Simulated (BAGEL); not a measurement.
**HF/3-21G (density fitting with qzvpp-jkfit) run of GeSiH6O (SMILES [SiH3][O][GeH3])**

What is the energy change on altering one bond length of GeSiH6O at HF/3-21G (density fitting with qzvpp-jkfit)? 

The calculation is run with BAGEL 1.2.2.

2 further runs of the same task are left out: 2 that didn't finish.

## Step 1: The molecule

GeSiH6O has 9 atoms, charge 0, and is taken as a singlet. SMILES: `[SiH3][O][GeH3]`. Geometry: relaxed at PBE0-D4/def2-TZVP.

Bond lengths: Si1–O2 1.633 Å, O2–Ge3 1.776 Å, Si1–H4 1.490 Å, Si1–H5 1.484 Å, Si1–H6 1.490 Å, Ge3–H7 1.532 Å, Ge3–H8 1.538 Å, Ge3–H9 1.538 Å. Some angles: Si1–O2–Ge3 134.7°, O2–Si1–H4 111.0°, O2–Si1–H5 108.2°, O2–Si1–H6 111.0°, O2–Ge3–H7 105.5°, O2–Ge3–H8 108.4°, O2–Ge3–H9 108.4°, H4–Si1–H5 109.4°, H4–Si1–H6 107.8°, H5–Si1–H6 109.4°.

## Step 2: A single-point energy at HF/3-21G (density fitting with qzvpp-jkfit)

The input, input.json:

```json
{ "bagel" : [

{
  "title" : "molecule",
  "basis" : "3-21g",
  "df_basis" : "qzvpp-jkfit",
  "angstrom" : true,
  "geometry" : [
    { "atom" : "Si", "xyz" : [   -0.686600,    1.033100,   -0.921400 ] },
    { "atom" : "O", "xyz" : [    0.592700,    0.201900,   -0.339400 ] },
    { "atom" : "Ge", "xyz" : [    0.809800,   -1.049500,    0.901700 ] },
    { "atom" : "H", "xyz" : [   -1.697500,    0.113200,   -1.514500 ] },
    { "atom" : "H", "xyz" : [   -0.195800,    1.964800,   -1.966700 ] },
    { "atom" : "H", "xyz" : [   -1.355600,    1.810800,    0.159300 ] },
    { "atom" : "H", "xyz" : [    2.310800,   -1.355600,    0.917000 ] },
    { "atom" : "H", "xyz" : [   -0.018800,   -2.280500,    0.498400 ] },
    { "atom" : "H", "xyz" : [    0.329300,   -0.484400,    2.248700 ] }
  ]
},
{ "title" : "hf" },
{ "title" : "print", "file" : "orbitals.molden", "orbitals" : true }

]}
```

Run with:

```console
$ BAGEL_NUM_THREADS=1 BAGEL input.json > input.out
```

What it wrote:

```text
* using 1 threads per process

  ===============================================================
  ===============================================================

  *** Geometry ***

  { "atom" : "Si", "xyz" : [     -1.297486,      1.952276,     -1.741194 ] },
  { "atom" : "O", "xyz" : [      1.120041,      0.381536,     -0.641373 ] },
  { "atom" : "Ge", "xyz" : [      1.530300,     -1.983268,      1.703966 ] },
  { "atom" : "H", "xyz" : [     -3.207810,      0.213917,     -2.861990 ] },
  { "atom" : "H", "xyz" : [     -0.370008,      3.712934,     -3.716524 ] },
  { "atom" : "H", "xyz" : [     -2.561713,      3.421916,      0.301033 ] },
  { "atom" : "H", "xyz" : [      4.366779,     -2.561713,      1.732879 ] },
  { "atom" : "H", "xyz" : [     -0.035527,     -4.309520,      0.941840 ] },
  { "atom" : "H", "xyz" : [      0.622287,     -0.915383,      4.249427 ] },

  Number of auxiliary basis functions:      579

  Since a DF basis is specified, we compute 2- and 3-index integrals:
    o Being stored without compression. Storage requirement is 0.015 GB

  Number of basis functions:       56
  Number of electrons      :       60

    * METHOD: MOLECULE                             0.29

  *** RHF ***

  === Nuclear Repulsion ===
   267.0006156898

      * DIIS with orbital gradients will be used.

  === RHF iteration (3-21g) ===
      0      -2430.58465077          0.02147824           0.07
      1      -2430.65523274          0.01564348           0.07
      2      -2430.70840661          0.00108364           0.07
      3      -2430.70899535          0.00009407           0.07
      4      -2430.70900217          0.00003392           0.07
      5      -2430.70900295          0.00000702           0.07
      6      -2430.70900300          0.00000117           0.07
      7      -2430.70900300          0.00000019           0.07
      8      -2430.70900300          0.00000009           0.07
      9      -2430.70900300          0.00000003           0.07
     10      -2430.70900300          0.00000001           0.07
    * SCF iteration converged.

    * Permanent dipole moment:
           (    0.201364,     0.368761,    -0.422680) a.u.

    * METHOD: HF                                   0.96

    * METHOD: PRINT                                0.01

  ===============================================================
```

Wall time 1.4 s (1 thread of Arm Neoverse V1, shared host); peak memory 0.11 GiB.

## Step 3: The distorted shape

The input, calc.json:

```json
{ "bagel": [

{
  "title": "molecule",
  "basis": "3-21g",
  "df_basis": "qzvpp-jkfit",
  "angstrom": true,
  "geometry": [
    { "atom": "Si", "xyz": [   -0.878505,    1.157787,   -1.008705 ] },
    { "atom": "O", "xyz": [    0.592700,    0.201900,   -0.339400 ] },
    { "atom": "Ge", "xyz": [    0.809800,   -1.049500,    0.901700 ] },
    { "atom": "H", "xyz": [   -1.889405,    0.237887,   -1.601805 ] },
    { "atom": "H", "xyz": [   -0.387705,    2.089487,   -2.054005 ] },
    { "atom": "H", "xyz": [   -1.547505,    1.935487,    0.071995 ] },
    { "atom": "H", "xyz": [    2.310800,   -1.355600,    0.917000 ] },
    { "atom": "H", "xyz": [   -0.018800,   -2.280500,    0.498400 ] },
    { "atom": "H", "xyz": [    0.329300,   -0.484400,    2.248700 ] }
  ]
},
{
  "title": "hf"
},
{
  "title": "print",
  "file": "orbitals.molden",
  "orbitals": true
}

]}
```

Run with:

```console
$ BAGEL_NUM_THREADS=1 BAGEL calc.json > calc.out
```

What it wrote:

```text
* using 1 threads per process

  ===============================================================
  ===============================================================

  *** Geometry ***

  { "atom" : "Si", "xyz" : [     -1.660134,      2.187900,     -1.906176 ] },
  { "atom" : "O", "xyz" : [      1.120041,      0.381536,     -0.641373 ] },
  { "atom" : "Ge", "xyz" : [      1.530300,     -1.983268,      1.703966 ] },
  { "atom" : "H", "xyz" : [     -3.570458,      0.449541,     -3.026973 ] },
  { "atom" : "H", "xyz" : [     -0.732656,      3.948558,     -3.881507 ] },
  { "atom" : "H", "xyz" : [     -2.924361,      3.657540,      0.136051 ] },
  { "atom" : "H", "xyz" : [      4.366779,     -2.561713,      1.732879 ] },
  { "atom" : "H", "xyz" : [     -0.035527,     -4.309520,      0.941840 ] },
  { "atom" : "H", "xyz" : [      0.622287,     -0.915383,      4.249427 ] },

  Number of auxiliary basis functions:      579

  Since a DF basis is specified, we compute 2- and 3-index integrals:
    o Being stored without compression. Storage requirement is 0.015 GB

  Number of basis functions:       56
  Number of electrons      :       60

    * METHOD: MOLECULE                             0.28

  *** RHF ***

  === Nuclear Repulsion ===
   255.7941193581

      * DIIS with orbital gradients will be used.

  === RHF iteration (3-21g) ===
      0      -2430.54154063          0.02343582           0.07
      1      -2430.60624788          0.01908150           0.07
      2      -2430.68875523          0.00127899           0.06
      3      -2430.68953850          0.00016608           0.06
      4      -2430.68955729          0.00006542           0.07
      5      -2430.68956057          0.00001085           0.07
      6      -2430.68956068          0.00000192           0.07
      7      -2430.68956068          0.00000044           0.07
      8      -2430.68956068          0.00000024           0.06
      9      -2430.68956068          0.00000007           0.06
     10      -2430.68956068          0.00000001           0.07
     11      -2430.68956068          0.00000000           0.07
    * SCF iteration converged.

    * Permanent dipole moment:
           (    0.482057,     0.096447,    -0.202387) a.u.

    * METHOD: HF                                   0.98

    * METHOD: PRINT                                0.01

  ===============================================================
```

Run time: 1.4 s. Hardware: 1 thread of Arm Neoverse V1, shared host; peak memory 0.11 GiB.

## Step 4: Results

Level: HF/3-21G (density fitting with qzvpp-jkfit).

| quantity | value |
| --- | --- |
| first shape: total energy | -2430.70900 Eh |
| first shape: dipole moment | 1.51 D |
| first shape: HOMO energy | -11.67 eV |
| first shape: LUMO energy | 3.70 eV |
| first shape: HOMO–LUMO gap | 15.37 eV |
| distorted shape: total energy | -2430.68956 Eh |
| distorted shape: dipole moment | 1.35 D |
| distorted shape: HOMO energy | -11.40 eV |
| distorted shape: LUMO energy | 3.50 eV |
| distorted shape: HOMO–LUMO gap | 14.90 eV |
| energy change with the Si1–O2 bond stretched from 1.633 to 1.878 Å | 0.529 eV |

What this shows: With the Si1–O2 bond stretched from 1.633 to 1.878 Å the energy rises by 0.53 eV (12.2 kcal/mol). The first shape isn't relaxed at this level, so the change isn't measured from a minimum.
